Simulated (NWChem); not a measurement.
**What each level costs for pyrazole (C$_{3}$H$_{4}$N$_{2}$)**

```
C
N 1 1.3529
H 2 1.0118 1 127.16
N 2 1.3280 3 119.26 1 180.00
C 4 1.3255 2 104.60 3 180.00
C 1 1.3811 2 105.98 3 180.00
H 6 1.0871 1 127.42 2 180.00
H 1 1.0880 2 122.03 3 0.00
H 5 1.0897 4 119.83 2 180.00
```
Charge 0, spin multiplicity 1.

All runs are NWChem calculations. All single points use one geometry, from PBE0/def2-SVP, a minimum by its harmonic frequencies.

Basis set: cc-pVDZ (90 functions). Each entry is one whole single-point run; the coupled-cluster runs use the TCE module, and the SCF and DFT modules converge to different thresholds.

The correlated methods keep 5 core orbitals frozen. B3LYP has NWChem's definition, with VWN1-RPA local correlation.

### Question
Roughly how much processor time does each of these take, relative to RHF: MP2, RI-MP2, B2PLYP, PBE, B3LYP, LDA (SVWN5), CR-CCSD(T)?

### Answer
RI-MP2 about the same, within a factor of 3; LDA (SVWN5) about the same, within a factor of 3; B3LYP about the same, within a factor of 3; PBE about the same, within a factor of 3; MP2 about the same, within a factor of 3; B2PLYP about the same, within a factor of 3; CR-CCSD(T) about 30 (rough ratios from shared machines).
